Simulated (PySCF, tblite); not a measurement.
# C5H15NOSi2: geometry, infrared bands and NMR shifts

What infrared bands and NMR shifts should C5H15NOSi2 (`CN(C)[Si@@]1(C)CC[SiH2]O1`) show?

Programs: tblite 0.8.0 and PySCF 2.14.0, with density-fitted response routines of our own. Each step states its level of theory. These are calculated values for one molecule in the gas phase, unless marked as measured. Atoms count from 0, in the outputs and in this text.

## 1. The molecule as given

24 atoms, charge 0, multiplicity 1; geometry from: force field or distance geometry start.

Bonds of the start (Å): C0–N1 1.45, N1–C2 1.48, N1–Si3 1.77, Si3–C4 1.86, Si3–C5 1.89, C5–C6 1.53, C6–Si7 1.88, Si7–O8 1.72, O8–Si3 1.70, C0–H9 1.11, C0–H10 1.12, C0–H11 1.12, C2–H12 1.09, C2–H13 1.11, C2–H14 1.09, C4–H15 1.11, C4–H16 1.12, C4–H17 1.10, C5–H18 1.11, C5–H19 1.10, C6–H20 1.11, C6–H21 1.10, Si7–H22 1.45, Si7–H23 1.46.

## 2. Relaxing the molecule with GFN2-xTB

What the job is given:

```
{"job": {"kind": "relax", "xc": "GFN2-xTB", "basis": "xTB"}, "charge": 0, "multiplicity": 1}
C      1.946300     1.316900     0.044100
N      1.313300     0.108800     0.550500
C      2.344100    -0.936800     0.388000
Si    -0.143900    -0.370200    -0.342600
C     -0.070600    -2.146700    -0.877900
C     -1.712700    -0.226700     0.698400
C     -2.664600     0.569400    -0.189800
Si    -1.465200     1.824000    -0.923600
O     -0.323300     0.741100    -1.623000
H      1.770900     1.384400    -1.053600
H      1.478400     2.237200     0.477600
H      3.045400     1.322000     0.247500
H      2.262200    -1.362600    -0.613900
H      3.355000    -0.501100     0.514400
H      2.163800    -1.725800     1.119500
H     -1.078400    -2.485400    -1.196800
H      0.189900    -2.780800     0.002700
H      0.680900    -2.369000    -1.655000
H     -1.492400     0.307800     1.641100
H     -2.128200    -1.212500     0.937000
H     -3.434000     1.101900     0.409100
H     -3.064600    -0.035000    -1.022700
H     -2.096800     2.703900    -1.885200
H     -0.887000     2.555100     0.195500
```

Command:

```console
$ OMP_NUM_THREADS=1 python probes_run.py task.json out
```

The driver reads the jobs from task.json and runs them one after another.

What it wrote:

```text
step      E/eV     max force
  0    -785.18845    2.407
  1    -785.43255    1.571
  2    -785.58860    0.848
  3    -785.66060    0.818
  4    -785.76247    0.527
  5    -785.81142    0.511
  6    -785.88736    0.496
  7    -785.94810    0.510
  8    -786.00395    0.579
  9    -786.04271    0.499
 10    -786.07077    0.396
 11    -786.09309    0.301
 12    -786.11210    0.222
 13    -786.12591    0.216
 14    -786.13746    0.229
 15    -786.14990    0.281
 16    -786.16380    0.276
 17    -786.17810    0.253
 18    -786.19013    0.222
 19    -786.19972    0.188
 20    -786.20902    0.209
 21    -786.22049    0.246
 22    -786.23520    0.287
 23    -786.25166    0.263
 24    -786.26792    0.284
 25    -786.28466    0.326
 26    -786.30137    0.254
 27    -786.31595    0.249
 28    -786.32947    0.275
 29    -786.34271    0.284
 30    -786.35506    0.331
 31    -786.36714    0.266
 32    -786.37916    0.212
 33    -786.39009    0.217
 34    -786.40054    0.215
 35    -786.41257    0.214
 36    -786.42181    0.200
 37    -786.42942    0.222
 38    -786.43747    0.219
 39    -786.44449    0.183
 40    -786.45333    0.174
 41    -786.45925    0.207
 42    -786.46686    0.260
 43    -786.47235    0.182
 44    -786.47620    0.121
 45    -786.47857    0.124
 46    -786.48116    0.159
 47    -786.48410    0.165
 48    -786.48685    0.119
 49    -786.48871    0.076
 50    -786.48987    0.068
 51    -786.49102    0.077
 52    -786.49261    0.074
 53    -786.49427    0.076
 54    -786.49601    0.081
 55    -786.49787    0.088
 56    -786.50013    0.102
 57    -786.50274    0.108
 58    -786.50577    0.111
 59    -786.50839    0.140
 60    -786.51220    0.127
 61    -786.51615    0.123
 62    -786.52129    0.158
 63    -786.52405    0.139
 64    -786.52540    0.235
 65    -786.52921    0.119
 66    -786.53120    0.115
 67    -786.53579    0.097
 68    -786.53768    0.088
 69    -786.54059    0.094
 70    -786.54223    0.087
 71    -786.54437    0.093
 72    -786.54609    0.097
 73    -786.54727    0.162
 74    -786.54902    0.090
 75    -786.55093    0.082
 76    -786.55358    0.094
 77    -786.55584    0.090
 78    -786.55759    0.100
 79    -786.55950    0.077
 80    -786.56189    0.111
 81    -786.56425    0.120
 82    -786.56622    0.087
 83    -786.56809    0.097
 84    -786.57029    0.105
 85    -786.57415    0.161
 86    -786.57654    0.119
 87    -786.57836    0.090
 88    -786.57932    0.079
 89    -786.58030    0.088
 90    -786.58151    0.108
 91    -786.58295    0.104
 92    -786.58426    0.092
 93    -786.58539    0.076
 94    -786.58630    0.080
 95    -786.58760    0.091
 96    -786.58929    0.102
 97    -786.59104    0.086
 98    -786.59246    0.082
 99    -786.59353    0.085
100    -786.59446    0.126
101    -786.59570    0.101
102    -786.59709    0.054
103    -786.59780    0.054
104    -786.59848    0.059
105    -786.59922    0.051
106    -786.59982    0.051
107    -786.60042    0.047
108    -786.60112    0.052
109    -786.60185    0.051
110    -786.60232    0.048
111    -786.60257    0.026
112    -786.60274    0.032
113    -786.60292    0.024
114    -786.60315    0.023
115    -786.60329    0.022
116    -786.60348    0.024
117    -786.60369    0.025
118    -786.60391    0.028
119    -786.60410    0.027
120    -786.60424    0.023
121    -786.60438    0.018
122    -786.60450    0.017
123    -786.60459    0.018
124    -786.60467    0.024
125    -786.60475    0.022
126    -786.60488    0.030
127    -786.60503    0.026
128    -786.60519    0.034
129    -786.60530    0.028
130    -786.60539    0.024
131    -786.60550    0.023
132    -786.60570    0.028
133    -786.60593    0.032
134    -786.60612    0.032
135    -786.60624    0.020
136    -786.60632    0.020
137    -786.60638    0.016
138    -786.60645    0.018
139    -786.60651    0.015
140    -786.60655    0.013
141    -786.60658    0.011
142    -786.60662    0.011
143    -786.60665    0.011
144    -786.60667    0.010
```

Along the way: (not every step is listed)

```csv
step,energy from step 0 (eV),largest force (eV/Å)
0,0.0000,2.4071
1,-0.2441,1.5712
2,-0.4002,0.8482
3,-0.4722,0.8180
4,-0.5740,0.5274
5,-0.6230,0.5111
6,-0.6989,0.4965
7,-0.7596,0.5103
8,-0.8155,0.5791
21,-1.0320,0.2456
34,-1.2121,0.2147
47,-1.2957,0.1655
60,-1.3238,0.1271
73,-1.3588,0.1622
86,-1.3881,0.1185
99,-1.4051,0.0846
112,-1.4143,0.0321
125,-1.4163,0.0216
138,-1.4180,0.0177
139,-1.4181,0.0153
140,-1.4181,0.0130
141,-1.4181,0.0114
142,-1.4182,0.0109
143,-1.4182,0.0114
144,-1.4182,0.0099
```

Distances of close pairs at the start and the end, largest changes first:

```csv
bond,before (Å),after (Å),change (Å)
Si7–O8,1.722,1.630,-0.092
N1–Si3,1.775,1.718,-0.057
Si3–O8,1.705,1.649,-0.056
N1–C2,1.477,1.438,-0.039
Si3–C4,1.857,1.895,+0.038
C0–H10,1.120,1.086,-0.034
Si3–C5,1.888,1.921,+0.033
C4–H16,1.116,1.085,-0.031
```

The next job starts from the end point, and lists it.

## 3. Infrared spectrum with GFN2-xTB

What the job is given:

```
{"job": {"kind": "ir", "xc": "GFN2-xTB", "basis": "xTB"}, "charge": 0, "multiplicity": 1}
C      2.116236     1.265111     0.147690
N      1.605743    -0.059000    -0.112103
C      2.436800    -1.095433     0.439589
Si    -0.055004    -0.333600    -0.453268
C     -0.275436    -2.012863    -1.304010
C     -1.352421    -0.014189     0.927329
C     -2.568251     0.643534     0.258385
Si    -1.914516     1.661761    -1.214780
O     -0.505978     0.882510    -1.471837
H      3.122359     1.359848    -0.270041
H      1.466386     1.993472    -0.327283
H      2.170048     1.476620     1.222576
H      3.450231    -1.014341     0.036492
H      2.499725    -1.029162     1.532799
H      2.031389    -2.066366     0.175496
H     -1.270344    -2.096562    -1.728332
H     -0.145388    -2.832672    -0.605851
H      0.439821    -2.142605    -2.109479
H     -0.929707     0.683871     1.654082
H     -1.654858    -0.898299     1.489626
H     -3.150081     1.218440     0.978385
H     -3.230725    -0.138611    -0.117290
H     -2.709400     1.522048    -2.428915
H     -1.588365     3.046253    -0.878238
```

What it wrote:

```text
mode    cm-1     km/mol
  1      42.7      0.04
  2      56.6      0.59
  3      92.3      0.98
  4     109.0      0.11
  5     126.8      1.08
  6     160.2      1.60
  7     170.9      1.66
  8     191.3      2.40
  9     200.8      0.84
 10     229.1     12.00
 11     269.1     18.99
 12     281.0      5.82
 13     344.7      9.86
 14     379.2      7.50
 15     416.4      8.51
 16     483.1     38.71
 17     580.9     46.84
 18     610.2     12.35
 19     640.7     78.89
 20     681.1     35.33
 21     719.7     25.35
 22     734.4     98.15
 23     767.2    185.49
 24     779.6    101.93
 25     794.3    261.75
 26     814.8    112.77
 27     837.1     65.55
 28     842.7    159.00
 29     929.0    500.43
 30    1042.3     71.57
 31    1043.6     70.89
 32    1056.1      5.85
 33    1058.8     38.50
 34    1091.1      0.26
 35    1126.5      1.05
 36    1134.5      6.12
 37    1213.9     37.23
 38    1264.3      2.44
 39    1276.5      2.40
 40    1313.2     99.09
 41    1369.6     23.17
 42    1410.4      1.15
 43    1422.4      0.15
 44    1477.1      0.91
 45    1480.8      1.24
 46    1483.0      5.18
 47    1489.3      0.46
 48    1492.1      1.68
 49    1496.4      2.73
 50    1498.6      7.27
 51    1509.6      2.91
 52    2262.6    405.75
 53    2299.9    278.25
 54    2888.0     54.19
 55    2891.0     82.14
 56    2946.9     17.93
 57    2950.5    129.34
 58    2952.3      6.12
 59    2967.5     85.04
 60    2979.7     37.69
 61    2992.8     43.76
 62    3049.6     19.34
 63    3051.5     24.47
 64    3052.4     32.03
 65    3054.2     13.46
 66    3060.8     36.98
```

Which atoms move in the most intense modes:

```csv
cm⁻¹,km/mol,atoms
767,185.5,"H23 25 %, H22 23 %, Si7 18 %, C6 12 %"
794,261.8,"H23 25 %, H22 23 %"
815,112.8,"H17 24 %, Si3 14 %, C4 10 %"
843,159.0,"H16 20 %, Si3 17 %"
929,500.4,"O8 71 %, Si7 12 %, Si3 11 %"
2263,405.8,H23 91 %
2300,278.2,H22 91 %
2950,129.3,"H9 59 %, H12 25 %"
```

## 4. Shielding tensors: PBE0/pcSseg-1

The job, as its differences from that of step 3:

```diff
@@ -1,2 +1,2 @@
-{"job": {"kind": "ir", "xc": "GFN2-xTB", "basis": "xTB"}, "charge": 0, "multiplicity": 1}
+{"job": {"kind": "nmr", "xc": "PBE0", "basis": "pcSseg-1"}, "charge": 0, "multiplicity": 1}
 C      2.116236     1.265111     0.147690
```

Level: GIAO PBE0/pcSseg-1 NMR shielding, non-relativistic, gas phase.

What it wrote:

```text
coarse grid: 20128 points
cycle   1  E = -907.7255849705  dE =  1.005e+00  |g| = 8.925e-01  |ddm| = 4.364e+00
cycle   2  E = -907.5251197160  dE =  2.005e-01  |g| = 1.352e+00  |ddm| = 1.999e+00
cycle   3  E = -907.8809551051  dE = -3.558e-01  |g| = 1.653e-01  |ddm| = 1.424e+00
cycle   4  E = -907.8861871280  dE = -5.232e-03  |g| = 5.011e-02  |ddm| = 1.653e-01
cycle   5  E = -907.8867576299  dE = -5.705e-04  |g| = 1.085e-02  |ddm| = 4.758e-02
cycle   6  E = -907.8867810324  dE = -2.340e-05  |g| = 3.813e-03  |ddm| = 1.268e-02
cycle   7  E = -907.8867841403  dE = -3.108e-06  |g| = 6.787e-04  |ddm| = 3.231e-03
final grid: 182672 points
cycle   8  E = -907.9480872047  dE = -3.820e-05  |g| = 1.166e-02  |ddm| = 2.930e-02
cycle   9  E = -907.9480625102  dE =  2.469e-05  |g| = 1.606e-02  |ddm| = 2.144e-02
cycle  10  E = -907.9481177055  dE = -5.520e-05  |g| = 1.954e-03  |ddm| = 1.273e-02
cycle  11  E = -907.9481184375  dE = -7.320e-07  |g| = 1.991e-04  |ddm| = 1.587e-03
cycle  12  E = -907.9481184443  dE = -6.731e-09  |g| = 7.386e-05  |ddm| = 2.429e-04
cycle  13  E = -907.9481184453  dE = -1.074e-09  |g| = 2.740e-05  |ddm| = 7.844e-05
cycle  14  E = -907.9481184455  dE = -1.680e-10  |g| = 3.539e-06  |ddm| = 2.534e-05
converged SCF energy = -907.9481184455

GIAO shielding tensors (ppm)
atom      isotropic    diamagn.    paramagn.     s11        s22        s33       span
  0 C      148.933     246.439     -97.506    124.025    137.489    185.286     61.261
  1 N      235.889     330.723     -94.834    212.887    226.001    268.778     55.891
  2 C      148.571     245.140     -96.568    124.791    135.456    185.467     60.676
  3 Si     338.824     883.952    -545.128    313.490    343.544    359.437     45.947
  4 C      188.767     257.465     -68.698    181.516    187.882    196.902     15.386
  5 C      178.557     259.352     -80.796    173.822    178.842    183.006      9.183
  6 C      176.882     253.736     -76.855    158.009    178.941    193.695     35.685
  7 Si     362.242     881.333    -519.090    320.555    348.862    417.311     96.756
  8 O      276.967     403.081    -126.114    199.615    298.592    332.696    133.082
  9 H       29.353      29.527      -0.174     24.713     26.561     36.786     12.073
 10 H       28.387      31.824      -3.437     22.459     29.495     33.209     10.750
 11 H       29.473      31.172      -1.698     24.693     27.356     36.370     11.677
 12 H       29.256      28.926       0.329     24.729     26.334     36.704     11.976
 13 H       29.375      30.377      -1.002     24.395     27.279     36.452     12.056
 14 H       28.977      31.508      -2.532     23.134     29.570     34.226     11.091
 15 H       31.693      32.283      -0.590     26.752     30.324     38.003     11.251
 16 H       31.618      32.949      -1.330     27.469     29.239     38.146     10.677
 17 H       31.518      31.735      -0.217     27.166     28.827     38.560     11.394
 18 H       31.237      36.118      -4.881     26.098     29.977     37.637     11.539
 19 H       30.956      34.721      -3.764     26.218     29.061     37.591     11.373
 20 H       30.624      29.968       0.657     25.266     27.823     38.783     13.518
 21 H       30.696      31.462      -0.766     26.140     28.091     37.856     11.716
 22 H       26.682      29.119      -2.437     23.156     24.141     32.748      9.592
 23 H       26.714      29.875      -3.161     22.813     24.468     32.861     10.048
```

Wall time 68 s (1 thread of Arm Neoverse V1, shared host); peak memory 1.1 GiB.

The references, computed at this level on geometries of the same kind, shield at (ppm): ¹H TMS 31.72, ¹³C TMS 186.9, ²⁹Si TMS 349.2, ¹⁵N NH3 267.7, ¹⁷O H2O 336.1. Their shielding less the atom's gives the shift. The references are single molecules in the gas phase, so shifts against H2O, NH3 or PH3 are not on the usual liquid scales. Atoms listed in one row are averaged.

```csv
atoms,environment,σ (ppm),δ (ppm),δ scaled to CDCl3
"C0, C2",methyl carbon bonded to N,148.8,38.2,35.3
C6,sp3 CH2 bonded to Si,176.9,10.0,7.9
C5,sp3 CH2 bonded to Si,178.6,8.4,6.3
C4,methyl carbon bonded to Si,188.8,-1.8,-3.7
H22,"hydrogen on a silicon bonded to C, O, in a 5-membered ring",26.68,5.04,–
H23,"hydrogen on a silicon bonded to C, O, in a 5-membered ring",26.71,5.00,–
"H9, H10, H11, H12, H13, H14",hydrogen on a methyl carbon bonded to N,29.14,2.58,2.54
H20,hydrogen on an sp3 CH2 bonded to Si,30.62,1.09,1.14
H21,hydrogen on an sp3 CH2 bonded to Si,30.70,1.02,1.07
H19,hydrogen on an sp3 CH2 bonded to Si,30.96,0.76,0.82
H18,hydrogen on an sp3 CH2 bonded to Si,31.24,0.48,0.56
"H15, H16, H17",hydrogen on a methyl carbon bonded to Si,31.61,0.11,0.21
N1,"nitrogen bonded to 2 C, Si",235.9,31.8,–
Si3,"silicon bonded to 2 C, N, O, in a 5-membered ring",338.8,10.3,–
Si7,"silicon bonded to C, O, 2 H, in a 5-membered ring",362.2,-13.1,–
O8,"oxygen bonded to 2 Si, in a 5-membered ring",277.0,59.1,–
```

The scaled column applies a straight-line fit of computed shieldings to shifts measured in CDCl3 (root-mean-square error 0.16 ppm for H, 1.9 ppm for C).

Charges from the same density, by scheme (e):

```csv
atoms,Mulliken,IAO,Hirshfeld,ESP fit
"C0, C2",-0.08,-0.30,-0.07,-0.42
N1,-0.79,-0.51,-0.18,-0.21
Si3,1.26,1.33,0.47,0.81
C4,-0.65,-0.74,-0.22,-0.81
C5,-0.57,-0.58,-0.17,-0.07
C6,-0.55,-0.56,-0.17,-0.27
Si7,0.83,1.00,0.40,0.57
O8,-0.76,-0.89,-0.31,-0.53
```

Mayer bond orders: C0–N1 0.97, N1–C2 0.98, N1–Si3 0.97, Si3–C4 0.95, Si3–C5 0.85, C5–C6 1.02, C6–Si7 0.92, Si7–O8 0.96, O8–Si3 0.87.

Ring of atoms Si3, C5, C6, Si7, O8: NICS(0) -4.8, NICS(1) -2.8, NICS(1)zz -1.8 ppm.

## 5. What came out

| quantity | value |
| --- | --- |
| strongest single infrared mode (GFN2-xTB) | 929 cm⁻¹, 500 km/mol |
| zero-point energy (GFN2-xTB) | 122.1 kcal/mol |
| ¹³C shifts against TMS (PBE0/pcSseg-1, means over atoms taken as alike) | 38.2, 10.0, 8.4, -1.8 ppm |
| ¹H shifts against TMS (PBE0/pcSseg-1, means over atoms taken as alike) | 5.04, 5.00, 2.58, 1.09, 1.02, 0.76, 0.48, 0.11 ppm |
| ¹⁵N shifts against NH3 (PBE0/pcSseg-1) | 31.8 ppm |
| ²⁹Si shifts against TMS (PBE0/pcSseg-1) | 10.3, -13.1 ppm |
| ¹⁷O shifts against H2O (PBE0/pcSseg-1) | 59.1 ppm |

What this shows: Over 144 steps the energy fell by 1.418 eV; of the bonded pairs, Si7–O8 changed most, 1.722 to 1.630 Å. No mode is imaginary among the 66: a minimum at this level. The strongest single mode, at 929 cm⁻¹, moves mainly O8. GFN2-xTB is a fitted tight-binding method: band positions and strengths are rough. Its intensities can rank the bands wrongly. C0, C2 (mean) (methyl carbon bonded to N) lies farthest downfield among carbon, at 38.2 ppm; pulled downfield by the heteroatom. At PBE0/pcSseg-1: Shielding is most anisotropic at O8 (span 133 ppm, paramagnetic term -126 ppm).
